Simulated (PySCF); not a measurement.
# CrO3 (chromic anhydride) at BHLYP/def2-SVP

What is the energy change on altering one bond length of CrO3 (chromic anhydride) at BHLYP/def2-SVP? Input form: a Python script.

The calculation is run with PySCF 2.14.0.

1 further run of the same task is left out (set aside as unsound or not needed).

### Step 1. The system as given

The species is CrO3 (4 atoms), meant as a singlet with charge 0. SMILES: `[O]=[Cr](=[O])=[O]`. The coordinates come from a PBE0-D4/def2-TZVP relaxation.

Bond lengths: O1–Cr2 1.563 Å, Cr2–O3 1.563 Å, Cr2–O4 1.563 Å. Angles: O1–Cr2–O3 115.3°, O1–Cr2–O4 115.3°, O3–Cr2–O4 115.3°.

### Step 2. The energy at BHLYP/def2-SVP

job.py

```python
from pyscf import gto, dft

molecule = gto.M(
    atom=[
    ('O', (-1.163680, -0.584640, 0.796540)),
    ('Cr', (0.035750, 0.194420, 0.166920)),
    ('O', (1.408990, -0.550380, 0.205610)),
    ('O', (-0.281060, 0.940610, -1.169070)),
],
    charge=0,
    max_memory=1860,
    verbose=3,
    basis='def2-svp',
)

calc0 = dft.RKS(molecule)
calc0.xc = 'bhandhlyp'
calc0.conv_tol = 1e-10
calc0.grids.level = 5
calc0.kernel()
if not calc0.converged:
    calc0 = calc0.newton().run(calc0.mo_coeff, calc0.mo_occ)

e_tot = calc0.e_tot
print('E(%s) = %.9f' % ('BHLYP', e_tot))
```

Started as:

```console
$ OMP_NUM_THREADS=1 python job.py
```

The log of the run:

```text
converged SCF energy = -1269.5153980136
E(BHLYP) = -1269.515398014
```

It took 23 s on 1 thread of Arm Neoverse V2, shared host; peak memory 0.37 GiB.

### Step 3. The distorted shape, same level

run.py

```python
from pyscf import gto, dft

mol = gto.M(
    atom=[
    ('O', (-1.343603, -0.701504, 0.890987)),
    ('Cr', (0.035750, 0.194420, 0.166920)),
    ('O', (1.408990, -0.550380, 0.205610)),
    ('O', (-0.281060, 0.940610, -1.169070)),
],
    verbose=4,
    max_memory=1860,
    basis='def2-svp',
    spin=0,
)

mf = dft.RKS(mol)
mf.xc = 'bhandhlyp'
mf.conv_tol = 1e-10
mf.grids.level = 5
mf.kernel()
if not mf.converged:
    mf = mf.newton().run(mf.mo_coeff, mf.mo_occ)

etot = mf.e_tot
print(f'total energy: {etot:.8f} hartree')
```

Started as:

```console
$ OMP_NUM_THREADS=1 python run.py
```

The log of the run:

```text
PySCF version 2.14.0

[INPUT] num. atoms = 4
[INPUT] num. electrons = 48
[INPUT] charge = 0
[INPUT] spin (= nelec alpha-beta = 2S) = 0
[INPUT] symmetry False subgroup None
[INPUT] Mole.unit = angstrom
[INPUT] Symbol           X                Y                Z      unit          X                Y                Z       unit  Magmom
[INPUT]  1 O     -1.343603000000  -0.701504000000   0.890987000000 AA   -2.539041690144  -1.325650435287   1.683721410548 Bohr   0.0
[INPUT]  2 Cr     0.035750000000   0.194420000000   0.166920000000 AA    0.067557708953   0.367400553138   0.315433084712 Bohr   0.0
[INPUT]  3 O      1.408990000000  -0.550380000000   0.205610000000 AA    2.662605212251  -1.040067464438   0.388546588472 Bohr   0.0
[INPUT]  4 O     -0.281060000000   0.940610000000  -1.169070000000 AA   -0.531126424570   1.777495290027  -2.209222120445 Bohr   0.0

nuclear repulsion = 223.2445002016
number of shells = 29
number of NR pGTOs = 145
number of NR cGTOs = 73
basis = def2-svp
ecp = {}

[... 79 lines left out ...]
converged SCF energy = -1269.4693125212
total energy: -1269.46931252 hartree
```

Run time: 24 s. Hardware: 1 thread of Arm Neoverse V2, shared host; peak memory 0.37 GiB.

### Step 4. Summary of results

Level: BHLYP/def2-SVP.

| quantity | value |
| --- | --- |
| first shape: total energy | -1269.51540 Eh |
| first shape: dipole moment | 2.91 D |
| first shape: HOMO energy | -11.07 eV |
| first shape: LUMO energy | -4.39 eV |
| first shape: HOMO–LUMO gap | 6.68 eV |
| distorted shape: total energy | -1269.46931 Eh |
| distorted shape: dipole moment | 3.07 D |
| distorted shape: HOMO energy | -10.78 eV |
| distorted shape: LUMO energy | -4.54 eV |
| distorted shape: HOMO–LUMO gap | 6.24 eV |
| energy change with the O1–Cr2 bond stretched from 1.563 to 1.797 Å | 1.254 eV |

With the O1–Cr2 bond stretched from 1.563 to 1.797 Å the energy rises by 1.25 eV (29 kcal/mol). The first shape isn't relaxed at this level, so the change isn't measured from a minimum. Mulliken charges (first shape) run from -0.40 on O1 to +1.21 on Cr2.
